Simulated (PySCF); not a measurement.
# CH8BOP: NMR shifts at several levels of theory, part 2 of 2

PySCF 2.14.0. Atoms count from 0. The steps go on from the part before.

## 9. Nuclear shieldings: PBE0/aug-cc-pVDZ

The job: settings as JSON, then the geometry in Å.

```
{"job": {"kind": "nmr", "xc": "PBE0", "basis": "aug-cc-pVDZ", "pop": true}, "charge": 0, "multiplicity": 1}
C     -2.027128     0.594204     0.375636
O     -0.641324     0.697164     0.352777
B      0.061177    -0.542882     0.295908
P      1.993660    -0.085656     0.339577
H     -2.426281     0.099322    -0.533198
H     -2.390300     0.015960     1.249592
H     -2.466692     1.603527     0.430747
H      0.020025    -1.183923    -0.760390
H     -0.002506    -1.286055     1.282113
H      2.535718     0.578886     1.468056
H      2.830858    -1.223382     0.279311
H      2.552332     0.704379    -0.696087
```

With the program's defaults for keys left out, this is: GIAO PBE0/aug-cc-pVDZ NMR shielding, non-relativistic, gas phase.

Standard output:

```text
coarse grid: 9848 points
cycle   1  E = -483.9452490862  dE =  2.436e-01  |g| = 6.239e-01  |ddm| = 7.792e+00
cycle   2  E = -483.7797163269  dE =  1.655e-01  |g| = 1.094e+00  |ddm| = 3.284e+00
cycle   3  E = -484.0370977725  dE = -2.574e-01  |g| = 7.433e-02  |ddm| = 1.813e+00
cycle   4  E = -484.0380974246  dE = -9.997e-04  |g| = 3.954e-02  |ddm| = 2.781e-01
cycle   5  E = -484.0385987492  dE = -5.013e-04  |g| = 4.730e-03  |ddm| = 1.486e-01
cycle   6  E = -484.0386039739  dE = -5.225e-06  |g| = 7.501e-04  |ddm| = 1.206e-02
final grid: 88528 points
cycle   7  E = -484.0485656415  dE = -1.654e-05  |g| = 6.660e-03  |ddm| = 1.160e-01
cycle   8  E = -484.0485622820  dE =  3.359e-06  |g| = 7.922e-03  |ddm| = 3.069e-02
cycle   9  E = -484.0485760108  dE = -1.373e-05  |g| = 8.978e-04  |ddm| = 1.363e-02
cycle  10  E = -484.0485761840  dE = -1.732e-07  |g| = 1.572e-04  |ddm| = 1.967e-03
cycle  11  E = -484.0485761899  dE = -5.860e-09  |g| = 3.456e-05  |ddm| = 3.902e-04
cycle  12  E = -484.0485761901  dE = -2.635e-10  |g| = 1.055e-05  |ddm| = 1.191e-04
converged SCF energy = -484.0485761901

GIAO shielding tensors (ppm)
atom      isotropic    diamagn.    paramagn.     s11        s22        s33       span
  0 C      140.102     195.530     -55.428    111.392    113.492    195.421     84.029
  1 O      352.160     355.662      -3.502    317.723    359.632    379.123     61.400
  2 B      125.155     224.224     -99.069    106.582    111.636    157.246     50.664
  3 P      537.125     960.917    -423.791    503.937    533.706    573.733     69.796
  4 H       28.066      26.072       1.994     24.520     25.784     33.892      9.372
  5 H       28.083      26.599       1.484     24.557     25.843     33.850      9.292
  6 H       27.758      31.440      -3.682     23.934     25.493     33.848      9.914
  7 H       27.700      30.218      -2.518     24.419     28.094     30.587      6.168
  8 H       27.717      28.984      -1.266     24.494     28.124     30.534      6.040
  9 H       27.290      29.563      -2.272     23.771     24.305     33.794     10.023
 10 H       27.580      28.276      -0.696     24.235     24.543     33.962      9.728
 11 H       27.292      30.820      -3.528     23.806     24.296     33.773      9.967
```

Wall time 15 s (1 thread of Arm Neoverse V1, shared host); peak memory 0.74 GiB.

This run: δ C0 55.0, O1 -16.2, B2 -15.0, P3 -165.1, H9 4.01, H7 3.69 ppm (means over like atoms).

## 10. NMR shieldings: PBE0/IGLO-III

Settings changed since step 9:

```diff
@@ -1,2 +1,2 @@
-{"job": {"kind": "nmr", "xc": "PBE0", "basis": "aug-cc-pVDZ", "pop": true}, "charge": 0, "multiplicity": 1}
+{"job": {"kind": "nmr", "xc": "PBE0", "basis": "IGLO-III", "pop": true}, "charge": 0, "multiplicity": 1}
 C     -2.027128     0.594204     0.375636
```

Method: GIAO PBE0/IGLO-III NMR shielding, non-relativistic, gas phase.

Standard output:

```text
coarse grid: 9848 points
cycle   1  E = -484.0016270001  dE =  1.884e-01  |g| = 6.844e-01  |ddm| = 2.080e+00
cycle   2  E = -483.8331879872  dE =  1.684e-01  |g| = 1.152e+00  |ddm| = 1.716e+00
cycle   3  E = -484.0993875255  dE = -2.662e-01  |g| = 9.287e-02  |ddm| = 1.288e+00
cycle   4  E = -484.1006838012  dE = -1.296e-03  |g| = 4.372e-02  |ddm| = 8.614e-02
cycle   5  E = -484.1012141267  dE = -5.303e-04  |g| = 6.411e-03  |ddm| = 3.724e-02
cycle   6  E = -484.1012225800  dE = -8.453e-06  |g| = 9.232e-04  |ddm| = 5.114e-03
final grid: 88528 points
cycle   7  E = -484.1059298668  dE = -6.864e-05  |g| = 7.573e-03  |ddm| = 3.864e-02
cycle   8  E = -484.1059263021  dE =  3.565e-06  |g| = 8.483e-03  |ddm| = 7.655e-03
cycle   9  E = -484.1059402522  dE = -1.395e-05  |g| = 1.153e-03  |ddm| = 3.991e-03
cycle  10  E = -484.1059404561  dE = -2.039e-07  |g| = 3.697e-04  |ddm| = 8.647e-04
cycle  11  E = -484.1059404852  dE = -2.914e-08  |g| = 7.682e-05  |ddm| = 3.083e-04
cycle  12  E = -484.1059404863  dE = -1.090e-09  |g| = 1.257e-05  |ddm| = 4.329e-05
cycle  13  E = -484.1059404863  dE = -4.479e-11  |g| = 3.036e-06  |ddm| = 1.233e-05
converged SCF energy = -484.1059404863

GIAO shielding tensors (ppm)
atom      isotropic    diamagn.    paramagn.     s11        s22        s33       span
  0 C      124.930     244.663    -119.733     93.879     97.682    183.230     89.351
  1 O      347.446     388.113     -40.668    308.604    356.424    377.309     68.705
  2 B      115.123     189.693     -74.570     95.870     99.661    149.838     53.969
  3 P      463.579     972.298    -508.720    419.854    460.521    510.361     90.507
  4 H       28.125      28.822      -0.697     24.601     25.861     33.914      9.313
  5 H       28.142      28.201      -0.059     24.637     25.917     33.872      9.235
  6 H       27.834      27.563       0.271     24.045     25.570     33.889      9.844
  7 H       27.771      29.472      -1.701     24.620     28.030     30.664      6.043
  8 H       27.786      28.927      -1.141     24.693     28.052     30.614      5.921
  9 H       27.179      28.905      -1.726     23.838     24.281     33.418      9.581
 10 H       27.436      28.684      -1.248     24.249     24.481     33.577      9.328
 11 H       27.179      29.277      -2.098     23.870     24.271     33.395      9.525
```

Run time: 22 s. Hardware: 1 thread of Arm Neoverse V1, shared host; peak memory 0.97 GiB.

This run: δ C0 58.8, O1 -20.3, B2 -15.2, P3 -156.8, H9 4.11, H7 3.60 ppm (means over like atoms).

## 11. Shielding tensors: PBE0/pcSseg-0

Settings changed since step 10:

```diff
@@ -1,2 +1,2 @@
-{"job": {"kind": "nmr", "xc": "PBE0", "basis": "IGLO-III", "pop": true}, "charge": 0, "multiplicity": 1}
+{"job": {"kind": "nmr", "xc": "PBE0", "basis": "pcSseg-0", "pop": true}, "charge": 0, "multiplicity": 1}
 C     -2.027128     0.594204     0.375636
```

Level: GIAO PBE0/pcSseg-0 NMR shielding, non-relativistic, gas phase.

Standard output:

```text
coarse grid: 9848 points
cycle   1  E = -483.1879323588  dE =  1.917e-01  |g| = 5.860e-01  |ddm| = 2.984e+00
cycle   2  E = -483.1120970617  dE =  7.584e-02  |g| = 8.871e-01  |ddm| = 2.631e+00
cycle   3  E = -483.2670403843  dE = -1.549e-01  |g| = 6.579e-02  |ddm| = 1.609e+00
cycle   4  E = -483.2681422464  dE = -1.102e-03  |g| = 2.315e-02  |ddm| = 1.459e-01
cycle   5  E = -483.2683197586  dE = -1.775e-04  |g| = 2.363e-03  |ddm| = 3.717e-02
cycle   6  E = -483.2683216650  dE = -1.906e-06  |g| = 7.455e-04  |ddm| = 5.788e-03
final grid: 88528 points
cycle   7  E = -483.2792556338  dE = -1.340e-05  |g| = 4.327e-03  |ddm| = 2.020e-02
cycle   8  E = -483.2792554866  dE =  1.472e-07  |g| = 4.484e-03  |ddm| = 9.980e-03
cycle   9  E = -483.2792607411  dE = -5.254e-06  |g| = 2.338e-04  |ddm| = 4.749e-03
cycle  10  E = -483.2792607537  dE = -1.264e-08  |g| = 8.430e-05  |ddm| = 3.570e-04
cycle  11  E = -483.2792607549  dE = -1.227e-09  |g| = 4.166e-05  |ddm| = 1.759e-04
cycle  12  E = -483.2792607553  dE = -3.231e-10  |g| = 2.716e-06  |ddm| = 4.947e-05
converged SCF energy = -483.2792607553

GIAO shielding tensors (ppm)
atom      isotropic    diamagn.    paramagn.     s11        s22        s33       span
  0 C      133.566     241.272    -107.706    102.991    109.487    188.221     85.230
  1 O      363.069     397.544     -34.476    299.096    392.189    397.921     98.824
  2 B      118.070     183.751     -65.681     97.225    105.900    151.084     53.859
  3 P      579.310     966.408    -387.098    558.268    583.618    596.044     37.775
  4 H       29.319      27.371       1.948     25.392     27.081     35.485     10.093
  5 H       29.333      27.299       2.034     25.436     27.126     35.438     10.003
  6 H       28.963      27.389       1.573     24.426     26.715     35.747     11.321
  7 H       28.443      28.019       0.424     24.486     29.141     31.703      7.217
  8 H       28.464      28.527      -0.063     24.581     29.203     31.608      7.028
  9 H       29.233      29.414      -0.182     25.396     26.052     36.251     10.855
 10 H       29.655      29.884      -0.229     25.798     26.397     36.769     10.970
 11 H       29.228      29.463      -0.235     25.391     26.061     36.231     10.840
```

Wall time 4.2 s (1 thread of Arm Neoverse V1, shared host); peak memory 0.47 GiB.

In short: δ C0 60.0, O1 -25.2, B2 -13.2, P3 -297.9, H7 4.38, H4 3.63 ppm (means over like atoms).

## 12. Run by run: NMR shifts

Shifts (ppm), means over like atoms, with basis size and wall time:

| run | C0 | H9 | H7 | H4 | O1 | B2 | P3 | functions | time |
| --- | --- | --- | --- | --- | --- | --- | --- | --- | --- |
| PBE0/6-31G* | 55.1 | 3.87 | 3.68 | 3.27 | -36.3 | -12.4 | -124.9 | 76 | 5.9 s |
| PBE0/6-311+G(2d,p) | 56.9 | 4.16 | 3.66 | 3.36 | -19.5 | -16.2 | -162.7 | 164 | 14 s |
| PBE0/def2-SVP | 54.6 | 3.80 | 3.41 | 3.19 | -16.6 | -14.3 | -155.9 | 100 | 7.1 s |
| PBE0/def2-TZVP | 57.7 | 4.17 | 3.67 | 3.30 | -15.7 | -16.1 | -162.6 | 178 | 15 s |
| PBE0/cc-pVDZ | 55.4 | 3.79 | 3.50 | 3.29 | -14.2 | -12.8 | -147.2 | 100 | 7.6 s |
| PBE0/cc-pVTZ | 57.3 | 3.98 | 3.56 | 3.30 | -14.9 | -16.0 | -162.2 | 236 | 23 s |
| PBE0/aug-cc-pVDZ | 55.0 | 4.01 | 3.69 | 3.43 | -16.2 | -15.0 | -165.1 | 168 | 15 s |
| PBE0/IGLO-III | 58.8 | 4.11 | 3.60 | 3.34 | -20.3 | -15.2 | -156.8 | 229 | 22 s |
| PBE0/pcSseg-0 | 60.0 | 3.46 | 4.38 | 3.63 | -25.2 | -13.2 | -297.9 | 56 | 4.2 s |

## 13. Results

This closing draws on all 2 parts.

```
                                                            quantity                  value
                                rotational constants (main isotopes)  22.76, 2.30, 2.20 GHz
                                ¹³C shifts against TMS (PBE0/6-31G*)               55.1 ppm
¹H shifts against TMS (PBE0/6-31G*, means over atoms taken as alike)   3.87, 3.68, 3.27 ppm
                                ¹⁷O shifts against H2O (PBE0/6-31G*)              -36.3 ppm
                           ¹¹B shifts against BF3·OEt2 (PBE0/6-31G*)              -12.4 ppm
                              ³¹P shifts against H3PO4 (PBE0/6-31G*)             -124.9 ppm
                                            range of the shift of P3   -297.9 to -124.9 ppm
```

**Reading.** Single values in the summary come from the first run of each kind that ended normally (PBE0/6-31G*), which need not be the best level. Over 8 steps the energy fell by 0.477 eV; of the close pairs, O1–B2 changed most, 1.486 to 1.426 Å. At PBE0/6-31G*: Shielding is most anisotropic at C0 (span 79 ppm, paramagnetic term -102 ppm). In ppm, P3 moves most: its shift spreads over 173.0 ppm, from -297.9 (PBE0/pcSseg-0) to -124.9 (PBE0/6-31G*). Part of that comes from the computed reference.
